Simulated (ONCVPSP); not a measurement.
# Pseudopotential generation for tantalum: ONCV, PBEsol

Task: generate the file, and judge it by its errors in other configurations, its logarithmic derivatives, its ghosts and its cutoff.

Method: ONCVPSP 4.0.1.1 (patched build), PBEsol, scalar-relativistic.

## Step 1: Starting point

The settings as typed:

```json
{
  "element": "tantalum (Ta, Z = 73)",
  "type": "optimised norm-conserving Vanderbilt (ONCV)",
  "frozen core": "[Kr] 4d10",
  "valence charge": "27",
  "reference configuration": "4f14 5s2 5p6 5d3 (charge +2)",
  "partial waves": "5s: rc 1.50 bohr, ncon 4, nbas 8, qcut 7.7 1/bohr, 2 projectors, debl 1.7 Ha; 5p: rc 1.30 bohr, ncon 3, nbas 7, qcut 7.2 1/bohr, 1 projector; 5d: rc 1.85 bohr, ncon 4, nbas 8, qcut 4.7 1/bohr, 1 projector; 4f: rc 0.90 bohr, ncon 4, nbas 9, qcut 16.5 1/bohr, local",
  "local potential": "the f channel",
  "core correction": "not asked for"
}
```

An earlier all-electron run gives the scale for the radii.

All-electron outer shells of the reference configuration (PBEsol, scalar-relativistic, ld1.x):

```
shell  level (eV)  outermost node (bohr)  outermost maximum (bohr)
   5s      -88.59                   0.54                      0.98
   5p      -54.98                   0.58                      1.13
   4f      -40.30                      –                      0.44
   6s      -18.37                   1.31                      2.55
   5d      -18.32                   0.65                      1.54
   6p      -12.40                   1.56                      3.23
```

## Step 2: Generating the potential

File Ta.dat:

```
# ATOM AND REFERENCE CONFIGURATION
# atsym  z   nc   nv     iexc    psfile
  Ta 73.00    9    4  -116133      upf
#
#   n    l    f
    1    0    2.00
    2    0    2.00
    2    1    6.00
    3    0    2.00
    3    1    6.00
    3    2   10.00
    4    0    2.00
    4    1    6.00
    4    2   10.00
    4    3   14.00
    5    0    2.00
    5    1    6.00
    5    2    3.00
#
# PSEUDOPOTENTIAL AND OPTIMIZATION
# lmax
    3
#
#   l,   rc,      ep,       ncon, nbas, qcut
    0    1.50    0.00    4    8    7.70
    1    1.30    0.00    3    7    7.20
    2    1.85    0.00    4    8    4.70
    3    0.90    0.00    4    9   16.50
#
# LOCAL POTENTIAL
# lloc, lpopt,  rc(5),   dvloc0
    3    5    0.90    0.00
#
# VANDERBILT-KLEINMAN-BYLANDER PROJECTORs
# l, nproj, debl
    0    2    1.70
    1    1    0.90
    2    1    0.80
    3    0    0.30
#
# MODEL CORE CHARGE
# icmod, fcfact, rcfact
    0    0.00    0.00
#
# LOG DERIVATIVE ANALYSIS
# epsh1, epsh2, depsh
   -5.00    5.00    0.04
#
# OUTPUT GRID
# rlmax, drl
    6.00    0.01
#
# TEST CONFIGURATIONS
# ncnf
    4
# nvcnf
#   n    l    f
    5
    4    3   14.00
    5    0    2.00
    5    1    6.00
    5    2    3.00
    6    0    2.00
#
    5
    4    3   14.00
    5    0    2.00
    5    1    6.00
    5    2    3.00
    6    0    1.00
#
    4
    4    3   14.00
    5    0    2.00
    5    1    6.00
    5    2    2.00
#
    5
    4    3   14.00
    5    0    2.00
    5    1    6.00
    5    2    3.00
    6    1    2.00
#
```

Run with:

```sh
$ oncvpsp.x < Ta.dat > Ta.out
```

The output, Ta.out (without the consistency checks and plot data):

```text
ONCVPSP  (Optimized Norm-Conservinng Vanderbilt PSeudopotential)
scalar-relativistic version 4.0.1.1, modified

#   n    l    f        energy (Ha)
    1    0    2.00    -2.4755302E+03
    2    0    2.00    -4.2580487E+02
    2    1    6.00    -3.7323958E+02
    3    0    2.00    -9.7977478E+01
    3    1    6.00    -8.2346219E+01
    3    2   10.00    -6.4106483E+01
    4    0    2.00    -2.0420050E+01
    4    1    6.00    -1.5292401E+01
    4    2   10.00    -8.7318825E+00
    4    3   14.00    -1.4809006E+00
    5    0    2.00    -3.2555157E+00
    5    1    6.00    -2.0203543E+00
    5    2    3.00    -6.7342967E-01

Reference configufation results
  iterations    32
  all-electron total energy (Ha)   -1.55990461D+04

Begin loop to  construct optimized pseudo wave functions
and semi-local pseudopoentials for all angular momenta

WARNING wellstate: negative energy specified for n= 6 l=  0
WARNING scattering state with energy  0.25000000
WARNING will be used for the first projector

   Wellstate for l =  0  n =  7
     eigenvalue =   0.2500
     asymptotic potential =   0.7500
     half-point radius =  3.8298

Calculating optimized projector #   1

 for l=   0

    Fraction of norm inside rc  0.866597
    Optimizing pswf for qcut=   7.69 a_B^-1,  ecut=  29.56 Ha
    Residual kinetic energy error=  2.12D-05 Ha

    Energy error per electron        Cutoff
         Ha          eV             Ha
         0.01000     0.27211       18.75
         0.00100     0.02721       23.36
         0.00010     0.00272       26.95
         0.00001     0.00027       45.26

Calculating optimized projector #   2

 for l=   0

    Fraction of norm inside rc  0.035704
    Optimizing pswf for qcut=   7.69 a_B^-1,  ecut=  29.56 Ha
    Residual kinetic energy error=  1.31D-05 Ha

    Energy error per electron        Cutoff
         Ha          eV             Ha
         0.01000     0.27211       15.46
         0.00100     0.02721       21.55
         0.00010     0.00272       25.99
         0.00001     0.00027       31.09

Calculating optimized projector #   1

 for l=   1

    Fraction of norm inside rc  0.555293
    Optimizing pswf for qcut=   7.20 a_B^-1,  ecut=  25.95 Ha
    Residual kinetic energy error=  6.00D-04 Ha

    Energy error per electron        Cutoff
         Ha          eV             Ha
         0.01000     0.27211       17.79
         0.00100     0.02721       24.36
         0.00010     0.00272       87.99
         0.00001     0.00027      156.00

Calculating optimized projector #   1

 for l=   2

    Fraction of norm inside rc  0.504662
    Optimizing pswf for qcut=   4.70 a_B^-1,  ecut=  11.05 Ha
    Residual kinetic energy error=  3.14D-03 Ha

    Energy error per electron        Cutoff
         Ha          eV             Ha
         0.01000     0.27211        9.40
         0.00100     0.02721       14.94
         0.00010     0.00272       58.58
         0.00001     0.00027       69.91

Calculating optimized projector #   1

 for l=   3

    Fraction of norm inside rc  0.826375
    Optimizing pswf for qcut=  16.49 a_B^-1,  ecut= 135.99 Ha
    Residual kinetic energy error=  1.08D-03 Ha

    Energy error per electron        Cutoff
         Ha          eV             Ha
         0.01000     0.27211      120.05
         0.00100     0.02721      138.21
         0.00010     0.00272      410.42
         0.00001     0.00027      547.70

Construct Vanderbilt / Kleinmman-Bylander projectors

B matrix Hermiticity error, ll=   0
   1   2   -4.2168E-04

  Orthonormal projector coefficients  3.7412E+01  1.9820E+00

Pseudoatom total energy -325.298061

Diagnostic tests using Vanderbilt-Kleinman-Bylander pseudopotentials
  1 or more projectors used as specified by nproj input data

   l    rcore       rmatch      e in        delta e   norm test  slope test

   0   1.5034726   1.5491212  -3.2555157  -0.0000019   1.0001928   1.0001992
   0   1.5034726   1.5491212   0.2500000   0.0000541   1.0004610   1.0004610

   1   1.3023987   1.3419424  -2.0203543   0.0000809   1.0000029   1.0001807

   2   1.8536376   1.9099181  -0.6734297   0.0000009   1.0000020   1.0000079

   3   0.9042055   0.9316591  -1.4809006   0.0000112   1.0000059   0.9999948

 Testing for bound ghosts
   n   l    E NL Schr. Eq   E Basis Diag.   E Cutoff

       0                      -32.793113    116.57  WARNING - GHOST(-)
   1   0       -3.255518       -3.249869    116.57

       1                      -13.828159     90.72  WARNING - GHOST(-)
   2   1       -2.020273       -2.014953     90.72

       2                       -3.597439     74.94  WARNING - GHOST(-)
   3   2       -0.673429       -0.669671     74.94

 Testing for highly-localized positive-energy ghosts
       l    <radius>/rc     E Basis Diag.   E Cutoff

       0        0.919281       10.862367    116.57  WARNING - GHOST(+)

Test configuration 0

   n   l     f        eae           eps        diff
   1   0  2.0000-2475.53019363
   2   0  2.0000 -425.80487387
   2   1  6.0000 -373.23957773
   3   0  2.0000  -97.97747807
   3   1  6.0000  -82.34621868
   3   2 10.0000  -64.10648313
   4   0  2.0000  -20.42005018
   4   1  6.0000  -15.29240130
   4   2 10.0000   -8.73188249
   4   3 14.0000   -1.48090065   -1.48088942    1.12D-05
   5   0  2.0000   -3.25551570   -3.25551762   -1.92D-06
   5   1  6.0000   -2.02035430   -2.02027340    8.09D-05
   5   2  3.0000   -0.67342967   -0.67342878    8.91D-07

    Total energies and differences
      AE_ref= -1.55990461D+04  AE_tst= -1.55990461D+04  dif=  0.00D+00
      PS_ref= -3.25298061D+02  PS_tst= -3.25298061D+02  dif= -1.14D-13
      PSP excitation error=  1.14D-13

Test configuration 1

   n   l     f        eae           eps        diff
   1   0  2.0000-2474.95329610
   2   0  2.0000 -425.23221155
   2   1  6.0000 -372.66675161
   3   0  2.0000  -97.40491763
   3   1  6.0000  -81.77364814
   3   2 10.0000  -63.53412610
   4   0  2.0000  -19.84736048
   4   1  6.0000  -14.71977069
   4   2 10.0000   -8.15949377
   4   3 14.0000   -0.90886811   -0.90560002    3.27D-03
   5   0  2.0000   -2.68386489   -2.68323100    6.34D-04
   5   1  6.0000   -1.44852857   -1.44824836    2.80D-04
   5   2  3.0000   -0.13305646   -0.13311524   -5.88D-05
   6   0  2.0000   -0.20104675   -0.20098471    6.20D-05

    Total energies and differences
      AE_ref= -1.55990461D+04  AE_tst= -1.55999090D+04  dif= -8.63D-01
      PS_ref= -3.25298061D+02  PS_tst= -3.26161238D+02  dif= -8.63D-01
      PSP excitation error=  2.06D-04

Test configuration 2

   n   l     f        eae           eps        diff
   1   0  2.0000-2475.22065207
   2   0  2.0000 -425.49777891
   2   1  6.0000 -372.93238287
   3   0  2.0000  -97.67060523
   3   1  6.0000  -82.03933869
   3   2 10.0000  -63.79970284
   4   0  2.0000  -20.11310129
   4   1  6.0000  -14.98547570
   4   2 10.0000   -8.42508333
   4   3 14.0000   -1.17436111   -1.17252884    1.83D-03
   5   0  2.0000   -2.94938407   -2.94902491    3.59D-04
   5   1  6.0000   -1.71468639   -1.71448433    2.02D-04
   5   2  3.0000   -0.38708451   -0.38711139   -2.69D-05
   6   0  1.0000   -0.42848476   -0.42843784    4.69D-05

    Total energies and differences
      AE_ref= -1.55990461D+04  AE_tst= -1.55995965D+04  dif= -5.50D-01
      PS_ref= -3.25298061D+02  PS_tst= -3.25848617D+02  dif= -5.51D-01
      PSP excitation error=  1.52D-04

Test configuration 3

   n   l     f        eae           eps        diff
   1   0  2.0000-2475.99542761
   2   0  2.0000 -426.27188003
   2   1  6.0000 -373.70662739
   3   0  2.0000  -98.44125399
   3   1  6.0000  -82.81001753
   3   2 10.0000  -64.57084315
   4   0  2.0000  -20.88374210
   4   1  6.0000  -15.75631864
   4   2 10.0000   -9.19613166
   4   3 14.0000   -1.94413165   -1.94134990    2.78D-03
   5   0  2.0000   -3.71461076   -3.71415487    4.56D-04
   5   1  6.0000   -2.46886269   -2.46874505    1.18D-04
   5   2  2.0000   -1.07050603   -1.07065106   -1.45D-04

    Total energies and differences
      AE_ref= -1.55990461D+04  AE_tst= -1.55981784D+04  dif=  8.68D-01
      PS_ref= -3.25298061D+02  PS_tst= -3.24430170D+02  dif=  8.68D-01
      PSP excitation error= -2.02D-04

Test configuration 4

psatom: WARNING lschvkbb convergence error n,l,iter=   3   1   2
ea(ii),et,emin,emax -4.557826E-01 -5.013608E-01 -5.013608E-01 -5.013608E-01
run_config: WARNING for fully non-local PS atom, stg. 2
 WARNING no output for configuration 5
```

It took 5.1 s on 1 thread of Neoverse-N1, shared host.

The projector energies used in the s channel were -3.256, 0.250 Ha; the program set a typed value aside.

All-electron and pseudo partial waves u(r) = r·R(r), from the program's wave files:

| r (bohr) | 5s AE | 5s PS |
| --- | --- | --- |
| 0.093 | 0.0469 | 0.0281 |
| 0.185 | 0.3200 | 0.0744 |
| 0.278 | -0.3385 | 0.1536 |
| 0.370 | -0.6099 | 0.2686 |
| 0.463 | -0.3772 | 0.4173 |
| 0.555 | 0.0619 | 0.5832 |
| 0.648 | 0.4953 | 0.7512 |
| 0.740 | 0.8193 | 0.8981 |
| 0.833 | 1.0223 | 1.0104 |
| 0.925 | 1.1164 | 1.0758 |
| 1.018 | 1.1294 | 1.0925 |
| 1.110 | 1.0868 | 1.0642 |
| 1.203 | 1.0094 | 0.9996 |
| 1.295 | 0.9147 | 0.9120 |
| 1.388 | 0.8121 | 0.8117 |
| 1.480 | 0.7113 | 0.7112 |
| 1.573 | 0.6148 | 0.6146 |
| 1.665 | 0.5271 | 0.5270 |
| 1.758 | 0.4476 | 0.4475 |
| 1.850 | 0.3783 | 0.3782 |
| 1.943 | 0.3174 | 0.3173 |
| 2.035 | 0.2656 | 0.2655 |
| 2.128 | 0.2209 | 0.2208 |
| 2.220 | 0.1835 | 0.1834 |
| 2.313 | 0.1516 | 0.1515 |
| 2.405 | 0.1252 | 0.1252 |

## Step 3: Transferability, from the output's test configurations

1 test gave no usable energy difference (4f14 5s2 5p6 5d3 6p2).

Excitation and ionisation energies from 4f14 5s2 5p6 5d3, with the error of the potential.

| valence configuration | charge | ΔE all-electron (eV) | error AE − PS (meV) |
| --- | --- | --- | --- |
| 4f14 5s2 5p6 5d3 6s2 | 0 | -23.483 | +5.6 |
| 4f14 5s2 5p6 5d3 6s1 | +1 | -14.977 | +4.1 |
| 4f14 5s2 5p6 5d2 | +3 | 23.611 | -5.5 |

## Step 4: Logarithmic derivatives

Taken from the files of the generation run. The phase is arctan(r·R′/R) of the radial function R, unwrapped, with energies in Ha. A pole is an energy at which the radial function vanishes at the test radius. The pseudo phase is shifted by a multiple of π to meet the all-electron one at the reference energy. Levels narrower than the energy grid can be missing from the poles. The last column is the largest difference on the grid between −0.5 and +0.5 Ha.

| channel | radius (bohr) | reference (Ha) | poles AE | poles PS | window around the reference with phases within 0.05 rad (Ha) | largest difference near zero (rad) |
| --- | --- | --- | --- | --- | --- | --- |
| s | 1.52 | -3.26 | -2.15 | -2.15 | the whole range | 0.000 |
| p | 1.32 | -2.02 | 1.61 | 1.34 | below 3.1 | 0.008 |
| d | 1.88 | -0.67 | 0.72 | -3.61, 0.75 | -3.6 to 2.7 | 0.002 |
| f | 0.92 | -1.48 | 0.21 | 0.52 | -2.4 to 0.8 | 0.035 |

Phases (rad) along the scan:

| E (Ha) | f AE | f PS | s AE | s PS |
| --- | --- | --- | --- | --- |
| -4.96 | 0.872 | 0.961 | 0.832 | 0.832 |
| -4.48 | 0.760 | 0.865 | 0.372 | 0.372 |
| -4.00 | 0.593 | 0.718 | -0.524 | -0.525 |
| -3.52 | 0.338 | 0.480 | -1.122 | -1.122 |
| -3.04 | -0.038 | 0.093 | -1.372 | -1.372 |
| -2.56 | -0.488 | -0.417 | -1.500 | -1.500 |
| -2.08 | -0.871 | -0.854 | -1.581 | -1.581 |
| -1.60 | -1.133 | -1.133 | -1.642 | -1.642 |
| -1.12 | -1.307 | -1.304 | -1.694 | -1.694 |
| -0.64 | -1.427 | -1.415 | -1.745 | -1.745 |
| -0.16 | -1.516 | -1.492 | -1.800 | -1.800 |
| 0.32 | -1.585 | -1.550 | -1.865 | -1.865 |
| 0.80 | -1.644 | -1.596 | -1.950 | -1.950 |
| 1.28 | -1.696 | -1.633 | -2.075 | -2.075 |
| 1.76 | -1.743 | -1.665 | -2.279 | -2.280 |
| 2.24 | -1.790 | -1.694 | -2.646 | -2.649 |
| 2.72 | -1.837 | -1.719 | -3.228 | -3.237 |
| 3.20 | -1.887 | -1.743 | -3.774 | -3.785 |
| 3.68 | -1.941 | -1.766 | -4.097 | -4.106 |
| 4.16 | -2.002 | -1.788 | -4.277 | -4.285 |
| 4.64 | -2.074 | -1.811 | -4.387 | -4.394 |

## Step 5: Plane-wave cutoff and ghosts

From the same output: the cutoffs (Ha) at which the residual kinetic energy of the hardest occupied pseudo-wave falls to 1 and 0.1 mHa per electron are 138 Ha and 410 Ha.

The program's own ghost test: GHOST(-) flagged for s at -892.3 eV, p at -376.3 eV, d at -97.9 eV; GHOST(+) flagged for s at 295.6 eV.

Cutoff (Ha) at which the first wave of each channel reaches a given error (Ha per electron):

| error | s | p | d | f |
| --- | --- | --- | --- | --- |
| 1.0e-02 | 18.8 | 17.8 | 9.4 | 120.0 |
| 3.2e-03 | 21.3 | 21.4 | 11.1 | 128.1 |
| 1.0e-03 | 23.4 | 24.4 | 14.9 | 138.2 |
| 3.2e-04 | 25.3 | 37.6 | 34.6 | 285.9 |
| 1.0e-04 | 27.0 | 88.0 | 58.6 | 410.4 |
| 3.2e-05 | 29.5 | 106.5 | 65.4 | 445.8 |
| 1.0e-05 | 45.3 | 156.0 | 69.9 | 547.7 |

## Step 6: Results

```
                                                quantity                                                 value
  cutoffs for 1 and 0.1 mHa per electron, occupied waves                                     138 Ha and 410 Ha
                                            bound ghosts      s at -892.35 eV, p at -376.28 eV, d at -97.89 eV
                                          GHOST(+) flags                                           s at 296 eV
                            largest test error (AE − PS)  +5.6 meV, for 4f14 5s2 5p6 5d3 6s2 (1 test unsolved)
largest phase difference near zero energy, channels read                                             0.035 rad
                 projector energies reset by the program                                   s: -3.256, 0.250 Ha
```

**Reading.** It has a bound ghost (s, p, d), a state that the atom doesn't have, and that rules the file out. The worst unpolarised test, 4f14 5s2 5p6 5d3 6s2, is off by 5.6 meV on 23.5 eV; by total energies transferability rates as good where solved. Atomic tests can pass in spite of a ghost, since they solve only for the levels asked. Of the tests 1 gave no usable energy difference, which is a warning in itself. The potential is very hard: the looser tolerance needs 138 Ha. The tighter tolerance needs 410 Ha, and converged work needs a cutoff nearer that. At the looser tolerance the 4f wave is the slowest; 5p needs 24 Ha. Near zero energy the largest phase difference among the channels read is 0.03 rad, in the f channel. The pseudo curves have a pole with no partner nearby in the atom's: d at -3.61 Ha. The program also flags highly localised states, GHOST(+) (s).
